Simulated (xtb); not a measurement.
# C3H7BSi (SMILES C#CB[SiH2]C): levels of theory compared

Aim: a comparison of 3 runs (GFN-FF, GFN2-xTB, GFN0-xTB) of C3H7BSi. 

The results are computed with xtb 6.7.1.

5 further runs of the same task are left out: 3 that didn't finish, 2 set aside as unsound or not needed.

**1. The structure to begin with**

C3H7BSi has 12 atoms, charge 0, and is taken as a singlet. As SMILES, `C#CB[SiH2]C`. The shape was relaxed beforehand at GFN2-xTB. This is one conformer, not always the lowest.

Bond lengths: C1–C2 1.209 Å, C2–B3 1.492 Å, B3–Si4 1.968 Å, Si4–C5 1.910 Å, C1–H6 1.052 Å, B3–H7 1.174 Å, Si4–H8 1.477 Å, Si4–H9 1.478 Å, C5–H10 1.087 Å, C5–H11 1.085 Å, C5–H12 1.087 Å. Some angles: C1–C2–B3 178.9°, C2–B3–Si4 119.7°, B3–Si4–C5 110.6°, C2–C1–H6 179.4°, C2–B3–H7 117.5°, Si4–B3–H7 122.9°, B3–Si4–H8 115.2°, B3–Si4–H9 113.2°, C5–Si4–H8 106.1°, C5–Si4–H9 106.4°.

**2. Energy and forces at GFN-FF (run 1)**

coord reads:

```
$coord
     -0.302053823760      5.168476539896      2.024199035654  c
      0.531561061596      3.046540869077      2.160826234465  c
      1.536422928366      0.414719295310      2.283223795557  b
     -0.238426745144     -2.319223078231      0.491498867754  si
     -0.427267076778     -1.610632473280     -3.041911040071  c
     -1.010493250621      7.022600224334      1.918034221973  h
      3.388222249670      0.080634613738      3.456894897039  h
      0.934601849456     -4.842649961488      0.715677077918  h
     -2.867489318768     -2.683978014806      1.363456296179  h
      1.442390156404     -1.460380349111     -3.878625076272  h
     -1.440311457667     -3.084467672398     -4.046338269832  h
     -1.401817736509      0.164236097491     -3.382912119260  h
$end
```

Command:

```sh
$ xtb coord --chrg 0 --grad --gff --parallel 1 > run.log
```

The log of the run:

```text
* xtb version 6.7.1
[...]
         ::                     SUMMARY                     ::
         :::::::::::::::::::::::::::::::::::::::::::::::::::::
         :: total energy              -1.765749793488 Eh    ::
         :: gradient norm              0.030635679383 Eh/a0 ::
         ::.................................................::
         :: bond energy               -1.840674388711 Eh    ::
         :: angle energy               0.006977784710 Eh    ::
         :: torsion energy             0.000030218760 Eh    ::
         :: repulsion energy           0.079058705518 Eh    ::
         :: electrostat energy        -0.005655784382 Eh    ::
         :: dispersion energy         -0.005595211004 Eh    ::
         :: HB energy                 -0.000000000416 Eh    ::
         :: XB energy                  0.000000000000 Eh    ::
         :: bonded atm energy          0.000108882036 Eh    ::
         :: external energy            0.000000000000 Eh    ::
         :: add. restraining           0.000000000000 Eh    ::
         :: total charge              -0.000000000000 e     ::
[...]
molecular dipole:
                 x           y           z       tot (Debye)
 q only:       -0.045      -0.231      -0.188       0.766
           -------------------------------------------------
          | TOTAL ENERGY               -1.765749793488 Eh   |
          | GRADIENT NORM               0.030635679383 Eh/α |
           -------------------------------------------------
########################################################################
[WARNING] Runtime exception occurred
-1- gfnff_setup: Could not read topology file.
########################################################################
[...]
```

Standard error:

```text
normal termination of xtb
```

Run time: 0.016 s. Hardware: 1 thread of Arm Neoverse V1, shared host.

**3. Energy and forces at GFN2-xTB (run 2)**

start.xyz reads:

```xyz
12

C     -0.15984000     2.73504000     1.07116000
C      0.28129000     1.61216000     1.14346000
B      0.81304000     0.21946000     1.20823000
Si    -0.12617000    -1.22728000     0.26009000
C     -0.22610000    -0.85231000    -1.60971000
H     -0.53473000     3.71620000     1.01498000
H      1.79297000     0.04267000     1.82931000
H      0.49457000    -2.56262000     0.37872000
H     -1.51741000    -1.42030000     0.72151000
H      0.76328000    -0.77280000    -2.05248000
H     -0.76218000    -1.63223000    -2.14123000
H     -0.74181000     0.08691000    -1.79016000
```

Command:

```sh
$ xtb start.xyz --gfn2 --grad --json --chrg 0 > run.log 2> xtb.err
```

The log of the run:

```text
* xtb version 6.7.1
[...]
          :  # basis functions                  33          :
[...]
          :  # electrons                        26          :
[...]
          :  Hamiltonian                  GFN2-xTB          :
[...]
          :  net charge                          0          :
          :  unpaired electrons                  0          :
[...]
   *** convergence criteria satisfied after 14 iterations ***
[...]
         ::                     SUMMARY                     ::
         :::::::::::::::::::::::::::::::::::::::::::::::::::::
         :: total energy             -12.848902589264 Eh    ::
         :: gradient norm              0.000704207452 Eh/a0 ::
         :: HOMO-LUMO gap              2.177227140176 eV    ::
         ::.................................................::
         :: SCC energy               -13.098061950244 Eh    ::
         :: -> isotropic ES            0.028308631740 Eh    ::
         :: -> anisotropic ES          0.003075664718 Eh    ::
         :: -> anisotropic XC          0.011808801906 Eh    ::
         :: -> dispersion             -0.006718387617 Eh    ::
         :: repulsion energy           0.249159360980 Eh    ::
         :: add. restraining           0.000000000000 Eh    ::
         :: total charge               0.000000000000 e     ::
         :::::::::::::::::::::::::::::::::::::::::::::::::::::
[...]
        13        2.0000           -0.3661557              -9.9636 (HOMO)
        14                         -0.2861441              -7.7864 (LUMO)
[...]
          | TOTAL ENERGY              -12.848902589264 Eh   |
          | GRADIENT NORM               0.000704207452 Eh/α |
          | HOMO-LUMO GAP               2.177227140176 eV   |
           -------------------------------------------------
[...]
```

Standard error:

```text
normal termination of xtb
```

Run time: 0.032 s. Hardware: 1 thread of Arm Neoverse V1, shared host.

**4. Energy and forces at GFN0-xTB (run 3)**

geom.xyz reads:

```xyz
12

C     -0.159840     2.735040     1.071160
C      0.281290     1.612160     1.143460
B      0.813040     0.219460     1.208230
Si    -0.126170    -1.227280     0.260090
C     -0.226100    -0.852310    -1.609710
H     -0.534730     3.716200     1.014980
H      1.792970     0.042670     1.829310
H      0.494570    -2.562620     0.378720
H     -1.517410    -1.420300     0.721510
H      0.763280    -0.772800    -2.052480
H     -0.762180    -1.632230    -2.141230
H     -0.741810     0.086910    -1.790160
```

Command:

```sh
$ xtb geom.xyz --grad --gfn 0 > out.txt 2> xtb.err
```

The log of the run:

```text
* xtb version 6.7.1
[...]
          :  # basis functions                  40          :
[...]
          :  # electrons                        26          :
[...]
 Zeroth order Hamiltonian       ...        0 min,  0.000 sec ( 15.409%)
[...]
         ::                     SUMMARY                     ::
         :::::::::::::::::::::::::::::::::::::::::::::::::::::
         :: total energy             -13.289745404750 Eh    ::
         :: gradient norm              0.022001731734 Eh/a0 ::
         :: HOMO-LUMO gap              2.289656294182 eV    ::
         ::.................................................::
         :: H0 energy                -13.481899179315 Eh    ::
         :: repulsion energy           0.267974851969 Eh    ::
         :: electrostat energy        -0.059932157773 Eh    ::
         :: -> Gsolv                   0.000000000000 Eh    ::
         ::    -> Gsasa                0.000000000000 Eh    ::
         ::    -> Gshift               0.000000000000 Eh    ::
         :: dispersion energy         -0.003001776980 Eh    ::
         :: short-range corr.         -0.012887142651 Eh    ::
         :: add. restraining           0.000000000000 Eh    ::
         :: total charge               0.000000000000 e     ::
         :::::::::::::::::::::::::::::::::::::::::::::::::::::
[...]
        13        2.0000           -0.3872445             -10.5375 (HOMO)
        14                         -0.3031012              -8.2478 (LUMO)
[...]
          | TOTAL ENERGY              -13.289745404750 Eh   |
          | GRADIENT NORM               0.022001731734 Eh/α |
          | HOMO-LUMO GAP               2.289656294182 eV   |
           -------------------------------------------------
[...]
```

Standard error:

```text
normal termination of xtb
```

It took 0.022 s on 1 thread of Arm Neoverse V1, shared host.

**5. Overview of the runs**

```csv
run,level,energy (Eh),dipole moment (D),dispersion energy (kJ/mol),largest force (eV/Å),wall time
1,GFN-FF,-1.765750,0.77,-14.69,1.084,0.016 s
2,GFN2-xTB,-12.848903,1.25,-17.64,0.022,0.032 s
3,GFN0-xTB,-13.289745,1.93,-7.88,0.473,0.022 s
```

**6. Results**

| quantity | value |
| --- | --- |
| run 3: total energy | -13.28975 Eh |
| run 3: dipole moment | 1.93 D |
| run 3: HOMO energy | -10.54 eV |
| run 3: LUMO energy | -8.25 eV |
| run 3: HOMO–LUMO gap | 2.29 eV |
| run 3: dispersion energy | -7.88 kJ/mol |
| run 3: largest force on an atom | 0.473 eV/Å |
| run 3: mean polarisability (D4 model) | 77.4 bohr³ |

The dipole moment (its size) runs from 0.77 D (GFN-FF) to 1.93 D (GFN0-xTB). Force-field and semi-empirical energies have zeros of their own, so their totals don't compare. All runs together took 0.07 s, the longest 0.032 s.
